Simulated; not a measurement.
**Ca2Cl4, 6 atoms: a scaling test**

To be measured: the time of a single point at PBE0 on Ca2Cl4, and how the time changes with the share of the machine.

Program: an electronic-structure code (single point, PBE0, plane waves PAW). Host: Intel Xeon 6975P-C (Granite Rapids), 96 cores, 190 hardware threads, 362 GiB; it was booked for these runs alone, one at a time. Each run is timed once from launch to exit, start-up included.

## 1. What is computed

The cell holds 6 atoms in 171 Å³.

## 2. The reference run

Contents of input.yaml:

```yaml
crystal:
  lattice:
    - [6.311361, 0.000000, 0.000000]
    - [0.000000, 6.465674, 0.000000]
    - [0.000000, 0.000000, 4.178794]
  atoms:
    - { symbol: Ca, position: [0.500000, 0.500000, 0.500000] }
    - { symbol: Ca, position: [0.000000, 0.000000, 0.000000] }
    - { symbol: Cl, position: [0.781894, 0.175341, 0.500000] }
    - { symbol: Cl, position: [0.218106, 0.824659, 0.500000] }
    - { symbol: Cl, position: [0.718106, 0.675341, 0.000000] }
    - { symbol: Cl, position: [0.281894, 0.324659, 0.000000] }
kpoints:
  mp_grid: { grid: [4, 3, 5] }
hamiltonian:
  xc: pbe0
scf:
  occupations: { method: fixed }
output: { forces: true }
```

Started as:

```console
dft run input.yaml --threads 64 --backend cpu --events-out ev --progress --plain --runs-dir out
```

## 3. On 8 threads

input.yaml is that of step 2.

(Steps that only read results are left out.)

**Question.** How long do these runs take on this host, and what pays? Wanted: reference; fastest over threads; speed-up from 8 to 64 threads.

As calculated:

| quantity | value |
| --- | --- |
| reference | 3.5 s on 64 threads |
| fastest over threads | 3.5 s on 64 |
| speed-up from 8 to 64 threads | 2.3 (29 % efficient) |

In words: Going from 8 to 64 threads cuts the time by a factor of 2.3, 29 % of the ideal. The figures hold for this build, input and host.
